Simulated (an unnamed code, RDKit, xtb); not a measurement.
**Isomers of C8H14, a sample narrowed down**

A sample of isomers of C8H14 is drawn. Aim: find which of them has the lowest free energy at 298.15 K, then its properties. The sample is small against all isomers, and the most stable one of this formula need not be in it.

Plan: many cheap relaxations first (GFN2-xTB), then density-functional screening, relaxation at r2SCAN-D4/def2-SVP, vibrations (at GFN2-xTB) and a final energy. The numbers are computed, not measured.

### Step 1. Candidates

Isomers were taken from a list of plausible structures; this is a sample, not all of them. That gives 14 candidates.

```csv
label,SMILES,spin
c154,C=CCC1CCCC1,singlet
c195,C[C@@H]1CC=CCCC1,singlet
c198,CC[C@]1(C)[C@H]2C[C@@H]1C2,singlet
c296,CC#C[C@H](C)C(C)C,singlet
c341,CC[C@@H]1C[C@H]2CC[C@@H]12,singlet
c507,CC1CCC=CCC1,singlet
c526,C=CCCC(=C)CC,singlet
c578,C=C1CCC(C)(C)C1,singlet
c773,CCC1=C[C@H](C)CC1,singlet
c814,C=C1CCC(C)CC1,singlet
c818,C[C@@H]1CC=C[C@H](C)C1,singlet
c910,C=C=C(C)CCCC,singlet
c957,C=C/C(C)=C\C(C)C,singlet
c976,C/C=C\[C@@H]1CC[C@@H]1C,singlet
```

Candidates are built by distance geometry, with a force field where one applies, in up to four conformers (letters a to d).

### Step 2. Search with GFN2-xTB

All 42 starts are relaxed the same way. One of them, c814a (taken from a list of plausible isomers, embedded by distance geometry and MMFF94), in full:

Contents of start.xyz:

```xyz
22
c814a
C      0.834832    -0.115350    -3.903210
C      0.475553    -0.134784    -2.622173
C     -0.120177     1.068097    -1.965134
C      0.116680     0.994897    -0.470060
C     -0.548022    -0.232765     0.167291
C      0.246956    -0.567764     1.519372
C     -0.465248    -1.446385    -0.776283
C      0.589082    -1.422002    -1.841702
H      1.272542    -0.965907    -4.413199
H      0.730085     0.779066    -4.566522
H     -1.223135     1.075763    -2.192993
H      0.284705     1.963410    -2.379027
H      1.176808     1.079228    -0.310038
H     -0.316194     1.940340    -0.021812
H     -1.530627    -0.001861     0.409535
H     -0.279875    -1.363049     2.007369
H      0.236526     0.319700     2.137558
H      1.282779    -0.802120     1.327190
H     -0.397203    -2.420501    -0.199772
H     -1.503707    -1.546689    -1.294799
H      1.546114    -1.408565    -1.319468
H      0.505147    -2.299919    -2.430556
```

The run is started by

```bash
$ xtb start.xyz --gfn 2 --opt
```

Log, cut to the lines that bear on the results:

```text
* xtb version 6.7.1
[...]
          :  # basis functions                  46          :
[...]
          :  # electrons                        46          :
[...]
          :  Hamiltonian                  GFN2-xTB          :
[...]
          :  net charge                          0          :
          :  unpaired electrons                  0          :
[...]
   *** convergence criteria satisfied after 10 iterations ***
[...]
   *** GEOMETRY OPTIMIZATION CONVERGED AFTER 8 ITERATIONS ***
[...]
   *** convergence criteria satisfied after 3 iterations ***
[...]
         ::                     SUMMARY                     ::
         :::::::::::::::::::::::::::::::::::::::::::::::::::::
         :: total energy             -24.259747286990 Eh    ::
         :: gradient norm              0.000559749204 Eh/a0 ::
         :: HOMO-LUMO gap              5.173313619643 eV    ::
         ::.................................................::
         :: SCC energy               -24.647305175591 Eh    ::
         :: -> isotropic ES            0.004307825547 Eh    ::
         :: -> anisotropic ES          0.006376821582 Eh    ::
         :: -> anisotropic XC          0.015280407691 Eh    ::
         :: -> dispersion             -0.016071732875 Eh    ::
         :: repulsion energy           0.387557888601 Eh    ::
         :: add. restraining           0.000000000000 Eh    ::
         :: total charge               0.000000000000 e     ::
         :::::::::::::::::::::::::::::::::::::::::::::::::::::
[...]
        23        2.0000           -0.3789073             -10.3106 (HOMO)
        24                         -0.1887916              -5.1373 (LUMO)
[...]
     #   Z          covCN         q      C6AA      α(0)
     1   6 C        2.843    -0.114    30.881     9.107
     2   6 C        2.944     0.016    27.645     8.623
     3   6 C        3.810    -0.061    21.656     6.624
     4   6 C        3.808    -0.057    21.595     6.615
     5   6 C        3.851    -0.012    20.763     6.481
     6   6 C        3.755    -0.104    22.547     6.771
     7   6 C        3.807    -0.058    21.605     6.617
     8   6 C        3.810    -0.060    21.644     6.622
     9   1 H        0.926     0.027     2.628     2.535
    10   1 H        0.926     0.027     2.631     2.537
    11   1 H        0.924     0.041     2.431     2.438
    12   1 H        0.924     0.036     2.508     2.477
    13   1 H        0.924     0.035     2.516     2.481
    14   1 H        0.924     0.025     2.652     2.547
[...]
molecular dipole:
                 x           y           z       tot (Debye)
 q only:       -0.046      -0.014       0.231
   full:       -0.057      -0.009       0.255       0.665
molecular quadrupole (traceless):
[...]
          | TOTAL ENERGY              -24.259747286990 Eh   |
          | GRADIENT NORM               0.000559749204 Eh/α |
          | HOMO-LUMO GAP               5.173313619643 eV   |
           -------------------------------------------------
[...]
```

### Step 3. The minima found

42 of the 42 relaxations converged; 1 ended on a minimum already found. 41 distinct structures remain, the lowest 22 here:

```csv
label,start,SMILES after,spin,energy (kcal/mol)
c818a,drawn,C[C@@H]1CC=C[C@H](C)C1,singlet,0.0
c578a,drawn,C=C1CCC(C)(C)C1,singlet,0.1
c773c,drawn,CCC1=C[C@H](C)CC1,singlet,1.3
c773d,drawn,CCC1=C[C@H](C)CC1,singlet,1.3
c773b,drawn,CCC1=C[C@H](C)CC1,singlet,1.5
c773a,drawn,CCC1=C[C@H](C)CC1,singlet,1.5
c818b,drawn,C[C@@H]1CC=C[C@H](C)C1,singlet,2.6
c814a,drawn,C=C1CCC(C)CC1,singlet,3.3
c814b,drawn,C=C1CCC(C)CC1,singlet,3.6
c195b,drawn,C[C@@H]1CC=CCCC1,singlet,4.9
c195c,drawn,C[C@@H]1CC=CCCC1,singlet,5.7
c195a,drawn,C[C@@H]1CC=CCCC1,singlet,6.1
c507a,drawn,CC1CCC=CCC1,singlet,6.4
c507b,drawn,CC1CCC=CCC1,singlet,6.9
c195d,drawn,C[C@@H]1CC=CCCC1,singlet,7.8
c507c,drawn,CC1CCC=CCC1,singlet,8.0
c154a,drawn,C=CCC1CCCC1,singlet,8.3
c154b,drawn,C=CCC1CCCC1,singlet,8.7
c154d,drawn,C=CCC1CCCC1,singlet,9.2
c154c,drawn,C=CCC1CCCC1,singlet,9.8
c341b,drawn,CC[C@@H]1C[C@H]2CC[C@@H]12,singlet,10.6
c341c,drawn,CC[C@@H]1C[C@H]2CC[C@@H]12,singlet,10.6
```

### Step 4. Second filter: single points

A choice of the minima (the low ones first, few conformers of a pattern, up to a cap) and the lowest that fell apart get a single point at r2SCAN-D4/def2-SVP on the tight-binding geometry, and one at HF/STO-3G for comparison. The lowest singlets are also tried as triplets at the same geometry (label ending in t). Within 60 kcal/mol but not screened, among others: c773b, c773a, c195a, c195d, c507c, c154d, c154c, c341d, c976c, c976b and 15 more. The first, c818a:

Contents of input.yaml:

```yaml
crystal:
  periodic: [false, false, false]
  atoms:
    - symbol: C
      position_ang: [1.629300, -1.135679, 1.558257]
    - symbol: C
      position_ang: [1.111176, -1.107717, 0.123703]
    - symbol: C
      position_ang: [1.499051, 0.196913, -0.573163]
    - symbol: C
      position_ang: [0.794401, 0.353050, -1.884909]
    - symbol: C
      position_ang: [-0.264291, -0.356212, -2.236399]
    - symbol: C
      position_ang: [-0.899929, -1.399032, -1.363222]
    - symbol: C
      position_ang: [-2.424399, -1.300590, -1.433701]
    - symbol: C
      position_ang: [-0.408450, -1.259749, 0.078571]
    - symbol: H
      position_ang: [1.395405, -2.086354, 2.032476]
    - symbol: H
      position_ang: [2.708443, -0.998588, 1.578362]
    - symbol: H
      position_ang: [1.171337, -0.339969, 2.142785]
    - symbol: H
      position_ang: [1.558306, -1.941796, -0.429238]
    - symbol: H
      position_ang: [2.580227, 0.232441, -0.732103]
    - symbol: H
      position_ang: [1.242981, 1.046098, 0.070537]
    - symbol: H
      position_ang: [1.198738, 1.101599, -2.553509]
    - symbol: H
      position_ang: [-0.726778, -0.207534, -3.202916]
    - symbol: H
      position_ang: [-0.605210, -2.387317, -1.743836]
    - symbol: H
      position_ang: [-2.754619, -0.321047, -1.093523]
    - symbol: H
      position_ang: [-2.772668, -1.445796, -2.454080]
    - symbol: H
      position_ang: [-2.883353, -2.057727, -0.801494]
    - symbol: H
      position_ang: [-0.716097, -2.132422, 0.659012]
    - symbol: H
      position_ang: [-0.867564, -0.377053, 0.529970]
basis:
  gaussian:
    orbitals: def2-SVP
hamiltonian:
  xc: r2scan
  dispersion: d4
output:
  orbitals: {seedname: orbitals}
scf:
  lower_state_search: "off"
```

The run is started by

```bash
$ dft run input.yaml --threads 2 --pin off --max-ram 5220MiB --events-out events.jsonl --progress --plain --runs-dir runs
```

Log, cut to the lines that bear on the results:

```text
Warning: RAYON_NUM_THREADS=2 ignored (pool sized by the plan → 2); use --threads N
Functional definition: r2SCAN
  name "r2SCAN"
[...]
2076 factors; their error is unknown
[...]
mean field -8512.99018558 eV, -312.8466190082 hartree, gradient 6.1e-6 eV, S^2 0.000000; 0 other end points of the search recorded, 0 dependent functions left out
reference -8512.99019833 eV, -312.8466194766 hartree; 31, 31 occupied and 151, 151 virtual orbitals, 2076 factors
Total energy: -8513.14251837 eV, -312.8522171349 hartree
Checks for a lower state left out: stability, starts, cluster_reference, orbital_swaps, neighbouring_geometries, increment
```

Run time: 5.4 s. Hardware: 2 threads of AMD EPYC 7R43 (Zen 3), shared host; peak memory 0.27 GiB.

Relative energies in kcal/mol, each column from its lowest structure that stays in one piece:

```csv
label,SMILES,spin,GFN2-xTB,HF/STO-3G,r2SCAN-D4/def2-SVP
c818a,C[C@@H]1CC=C[C@H](C)C1,singlet,0.0,0.0,0.0
c818b,C[C@@H]1CC=C[C@H](C)C1,singlet,2.6,3.7,3.1
c773c,CCC1=C[C@H](C)CC1,singlet,1.3,1.2,3.9
c773d,CCC1=C[C@H](C)CC1,singlet,1.3,1.2,4.1
c578a,C=C1CCC(C)(C)C1,singlet,0.1,3.9,4.8
c814b,C=C1CCC(C)CC1,singlet,3.6,5.1,5.5
c814a,C=C1CCC(C)CC1,singlet,3.3,5.1,5.6
c195b,C[C@@H]1CC=CCCC1,singlet,4.9,5.8,5.8
c195c,C[C@@H]1CC=CCCC1,singlet,5.7,6.8,6.1
c507a,CC1CCC=CCC1,singlet,6.4,7.4,6.4
c507b,CC1CCC=CCC1,singlet,6.9,7.8,7.0
c154a,C=CCC1CCCC1,singlet,8.3,8.4,11.3
c154b,C=CCC1CCCC1,singlet,8.7,8.6,11.7
c976a,C/C=C\[C@@H]1CC[C@@H]1C,singlet,20.2,30.2,28.1
c341b,CC[C@@H]1C[C@H]2CC[C@@H]12,singlet,10.6,10.5,31.8
c341c,CC[C@@H]1C[C@H]2CC[C@@H]12,singlet,10.6,10.6,31.8
c818at,C[C@@H]1CC=C[C@H](C)C1,triplet,–,–,97.3
c773ct,CCC1=C[C@H](C)CC1,triplet,–,–,99.5
```

Measured from c818a, GFN2-xTB misplaces c341b by 21 kcal/mol against r2SCAN-D4/def2-SVP, so minima dropped on its energies alone could hide the lowest isomer.

### Step 5. Refinement at r2SCAN-D4/def2-SVP

7 candidates are relaxed at r2SCAN-D4/def2-SVP (chosen among the lowest in one piece, one conformer a pattern). The first, c818a:

Changes to input.yaml since step 4:

```diff
@@ -50,8 +50,9 @@
     orbitals: def2-SVP
+total_charge: 0
 hamiltonian:
-  xc: r2scan
+  xc: {name: r2SCAN}
   dispersion: d4
-output:
-  orbitals: {seedname: orbitals}
 scf:
   lower_state_search: "off"
+relax:
+  f_tol: 0.006
```

The run is started by

```bash
$ dft run input.yaml --threads 2 --pin off --max-ram 5220MiB --events-out events.jsonl --progress --plain --runs-dir runs
```

Log, cut to the lines that bear on the results:

```text
Warning: RAYON_NUM_THREADS=2 ignored (pool sized by the plan → 2); use --threads N
[...]
Functional definition: r2SCAN
  name "r2SCAN"
[...]
2076 factors; their error is unknown
[...]
mean field -8512.99018242 eV, -312.8466188918 hartree, gradient 4.1e-6 eV, S^2 0.000000; 0 other end points of the search recorded, 0 dependent functions left out
[...]
reference -8512.99019516 eV, -312.8466193601 hartree; 31, 31 occupied and 151, 151 virtual orbitals, 2076 factors
relax step   1: F+E_penalty+E_count = -8513.14250246 eV  Δ(F+E_penalty+E_count) = +0.000e0 eV  max|allowed force component| = 7.423e-1 eV/Å  Δτ_max = 0.0000 Å  (20 SCF iters, accepted)
[...]
relax step   5: F+E_penalty+E_count = -8513.22224448 eV  Δ(F+E_penalty+E_count) = -1.288e-4 eV  max|allowed force component| = 1.456e-2 eV/Å  Δτ_max = 0.0037 Å  (22 SCF iters, accepted)
[...]
Atom 13 at     1.303688     1.064114     0.076010 Å, force     0.000678     0.000895     0.000647 eV/Å
Atom 14 at     1.194469     1.127460    -2.581497 Å, force    -0.001100     0.001696    -0.001275 eV/Å
Atom 15 at    -0.723569    -0.190555    -3.236472 Å, force     0.000337     0.001205    -0.001191 eV/Å
Atom 16 at    -0.622622    -2.393935    -1.755865 Å, force     0.000653    -0.000645     0.000127 eV/Å
Atom 17 at    -2.791254    -0.322569    -1.087481 Å, force    -0.000094     0.000786     0.000501 eV/Å
Atom 18 at    -2.805116    -1.446251    -2.469006 Å, force     0.000545     0.000036    -0.000512 eV/Å
Atom 19 at    -2.909552    -2.079414    -0.806962 Å, force     0.000178    -0.000448     0.000163 eV/Å
Atom 20 at    -0.716127    -2.159785     0.653847 Å, force     0.000552    -0.000122    -0.000396 eV/Å
Atom 21 at    -0.885406    -0.398626     0.549804 Å, force    -0.000481     0.001312     0.000249 eV/Å
Dipole moment:     0.018465    -0.037150     0.044680 e Å
Checks for a lower state left out: stability, starts, cluster_reference, orbital_swaps, neighbouring_geometries, increment
```

It took 40 s on 2 threads of AMD EPYC 7R43 (Zen 3), shared host; peak memory 0.28 GiB.

Energy change by step (eV): 0.0000, -0.0720, -0.0791, -0.0796, -0.0797, -0.0798.

After the run. Some bond lengths: C1–C2 1.525 Å, C2–C3 1.533 Å, C3–C4 1.502 Å, C4–C5 1.342 Å, C5–C6 1.508 Å, C6–C7 1.531 Å, C2–C8 1.531 Å, C6–C8 1.532 Å, C1–H9 1.102 Å, C1–H10 1.102 Å, C1–H11 1.104 Å, C2–H12 1.108 Å, C3–H13 1.106 Å, C3–H14 1.110 Å, C4–H15 1.097 Å, C5–H16 1.098 Å. Some angles: C1–C2–C3 111.7°, C1–C2–C8 112.2°, C3–C2–C8 109.6°, C2–C3–C4 112.6°, C3–C4–C5 123.3°, C4–C5–C6 123.9°, C5–C6–C7 111.2°, C5–C6–C8 110.7°, C7–C6–C8 111.7°, C2–C8–C6 112.4°.

### Step 6. Ranking at r2SCAN-D4/def2-SVP

```csv
label,spin,r2SCAN-D4/def2-SVP (kcal/mol),"r2SCAN-D4/def2-SVP, relaxed (kcal/mol)",time
c818a,singlet,0.0,0.0,40 s
c773c,singlet,3.9,3.8,56 s
c578a,singlet,4.8,4.6,88 s
c814b,singlet,5.5,5.4,77 s
c195b,singlet,5.8,5.4,79 s
c507a,singlet,6.4,6.3,47 s
c154a,singlet,11.3,11.2,56 s
```

c818a: Some bond lengths: C1–C2 1.525 Å, C2–C3 1.533 Å, C3–C4 1.502 Å, C4–C5 1.342 Å, C5–C6 1.508 Å, C6–C7 1.531 Å, C2–C8 1.531 Å, C6–C8 1.532 Å, C1–H9 1.102 Å, C1–H10 1.102 Å, C1–H11 1.104 Å, C2–H12 1.108 Å, C3–H13 1.106 Å, C3–H14 1.110 Å, C4–H15 1.097 Å, C5–H16 1.098 Å. Some angles: C1–C2–C3 111.7°, C1–C2–C8 112.2°, C3–C2–C8 109.6°, C2–C3–C4 112.6°, C3–C4–C5 123.3°, C4–C5–C6 123.9°, C5–C6–C7 111.2°, C5–C6–C8 110.7°, C7–C6–C8 111.7°, C2–C8–C6 112.4°.

c773c: Some bond lengths: C1–C2 1.532 Å, C2–C3 1.497 Å, C3–C4 1.346 Å, C4–C5 1.511 Å, C5–C6 1.534 Å, C5–C7 1.550 Å, C3–C8 1.515 Å, C7–C8 1.541 Å, C1–H9 1.102 Å, C1–H10 1.101 Å, C1–H11 1.102 Å, C2–H12 1.107 Å, C2–H13 1.103 Å, C4–H14 1.096 Å, C5–H15 1.106 Å, C6–H16 1.102 Å. Some angles: C1–C2–C3 113.2°, C2–C3–C4 127.3°, C2–C3–C8 122.2°, C4–C3–C8 110.5°, C3–C4–C5 112.7°, C4–C5–C6 111.6°, C4–C5–C7 101.9°, C6–C5–C7 113.2°, C5–C7–C8 105.4°, C3–C8–C7 103.3°.

c578a: Some bond lengths: C1–C2 1.339 Å, C2–C3 1.523 Å, C3–C4 1.537 Å, C4–C5 1.547 Å, C5–C6 1.534 Å, C5–C7 1.526 Å, C2–C8 1.513 Å, C5–C8 1.545 Å, C1–H9 1.095 Å, C1–H10 1.095 Å, C3–H11 1.104 Å, C3–H12 1.103 Å, C4–H13 1.103 Å, C4–H14 1.105 Å, C6–H15 1.102 Å, C6–H16 1.103 Å. Some angles: C1–C2–C3 125.8°, C1–C2–C8 126.1°, C3–C2–C8 108.1°, C2–C3–C4 104.7°, C3–C4–C5 105.1°, C4–C5–C6 110.5°, C4–C5–C7 112.4°, C4–C5–C8 100.9°, C6–C5–C7 110.0°, C6–C5–C8 109.9°.

c814b: Some bond lengths: C1–C2 1.341 Å, C2–C3 1.504 Å, C3–C4 1.547 Å, C4–C5 1.544 Å, C5–C6 1.524 Å, C5–C7 1.532 Å, C2–C8 1.515 Å, C7–C8 1.540 Å, C1–H9 1.095 Å, C1–H10 1.095 Å, C3–H11 1.106 Å, C3–H12 1.101 Å, C4–H13 1.105 Å, C4–H14 1.103 Å, C5–H15 1.108 Å, C6–H16 1.104 Å. Some angles: C1–C2–C3 123.4°, C1–C2–C8 123.2°, C3–C2–C8 113.3°, C2–C3–C4 110.7°, C3–C4–C5 112.8°, C4–C5–C6 111.6°, C4–C5–C7 109.6°, C6–C5–C7 112.8°, C5–C7–C8 110.5°, C2–C8–C7 111.8°.

### Step 7. Harmonic analysis of the finalists

The lowest few in one piece go on as finalists. In this search the thermal terms come from GFN2-xTB at its own nearest minimum. The first, c818a:

Contents of start.xyz:

```xyz
22
c818a
C      1.634299    -1.130259     1.571348
C      1.114682    -1.099224     0.138423
C      1.514492     0.194496    -0.580874
C      0.802799     0.369676    -1.891823
C     -0.267407    -0.355749    -2.251571
C     -0.914049    -1.394035    -1.369457
C     -2.440597    -1.307498    -1.438384
C     -0.404419    -1.274756     0.070889
H      1.402788    -2.088819     2.063067
H      2.726750    -0.987452     1.607198
H      1.173293    -0.326734     2.171261
H      1.570550    -1.941709    -0.419259
H      2.608315     0.217143    -0.741617
H      1.303688     1.064114     0.076010
H      1.194469     1.127460    -2.581497
H     -0.723569    -0.190555    -3.236472
H     -0.622622    -2.393935    -1.755865
H     -2.791254    -0.322569    -1.087481
H     -2.805116    -1.446251    -2.469006
H     -2.909552    -2.079414    -0.806962
H     -0.716127    -2.159785     0.653847
H     -0.885406    -0.398626     0.549804
```

The run is started by

```bash
$ xtb start.xyz --gfn 2 --ohess tight
```

Log, cut to the lines that bear on the results:

```text
* xtb version 6.7.1
[...]
          :  # basis functions                  46          :
[...]
          :  # electrons                        46          :
[...]
          :  Hamiltonian                  GFN2-xTB          :
[...]
          :  net charge                          0          :
          :  unpaired electrons                  0          :
[...]
   *** convergence criteria satisfied after 10 iterations ***
[...]
   *** GEOMETRY OPTIMIZATION CONVERGED AFTER 8 ITERATIONS ***
[...]
   *** convergence criteria satisfied after 3 iterations ***
[...]
         ::                     SUMMARY                     ::
         :::::::::::::::::::::::::::::::::::::::::::::::::::::
         :: total energy             -24.264986652188 Eh    ::
         :: gradient norm              0.000142316109 Eh/a0 ::
         :: HOMO-LUMO gap              5.210792011309 eV    ::
         ::.................................................::
         :: SCC energy               -24.653578763451 Eh    ::
         :: -> isotropic ES            0.003800880051 Eh    ::
         :: -> anisotropic ES          0.006687910748 Eh    ::
         :: -> anisotropic XC          0.015120178486 Eh    ::
         :: -> dispersion             -0.015779655539 Eh    ::
         :: repulsion energy           0.388592111263 Eh    ::
         :: add. restraining           0.000000000000 Eh    ::
         :: total charge               0.000000000000 e     ::
         :::::::::::::::::::::::::::::::::::::::::::::::::::::
[...]
        23        2.0000           -0.3801898             -10.3455 (HOMO)
        24                         -0.1886967              -5.1347 (LUMO)
[...]
molecular dipole:
                 x           y           z       tot (Debye)
 q only:       -0.005      -0.040       0.124
   full:        0.001      -0.038       0.128       0.339
molecular quadrupole (traceless):
[...]
          | TOTAL ENERGY              -24.264986652189 Eh   |
          | TOTAL ENTHALPY            -24.056366249634 Eh   |
          | TOTAL FREE ENERGY         -24.098243721844 Eh   |
          | GRADIENT NORM               0.000142339129 Eh/α |
[...]
```

Hardware: 2 threads of AMD EPYC 7R43 (Zen 3), shared host.

### Step 8. Zero-point energy and free-energy terms

As xtb prints them, at 298.15 K, with its own treatment of low modes:

```csv
label,SMILES,spin,lowest mode (cm⁻¹),zero-point (kcal/mol),G − E (kcal/mol)
c818a,C[C@@H]1CC=C[C@H](C)C1,singlet,96,125.0,104.6
c773c,CCC1=C[C@H](C)CC1,singlet,42,124.7,103.5
c578a,C=C1CCC(C)(C)C1,singlet,58,124.4,103.9
c814b,C=C1CCC(C)CC1,singlet,58,125.3,104.9
c195b,C[C@@H]1CC=CCCC1,singlet,119,125.7,105.7
c507a,CC1CCC=CCC1,singlet,99,125.7,105.7
c154a,C=CCC1CCCC1,singlet,22i,125.0,104.3
```

c154a keeps an imaginary mode, a small one that points to a nearly free motion; the harmonic terms are rough for it.

[end of part 1 of 2]
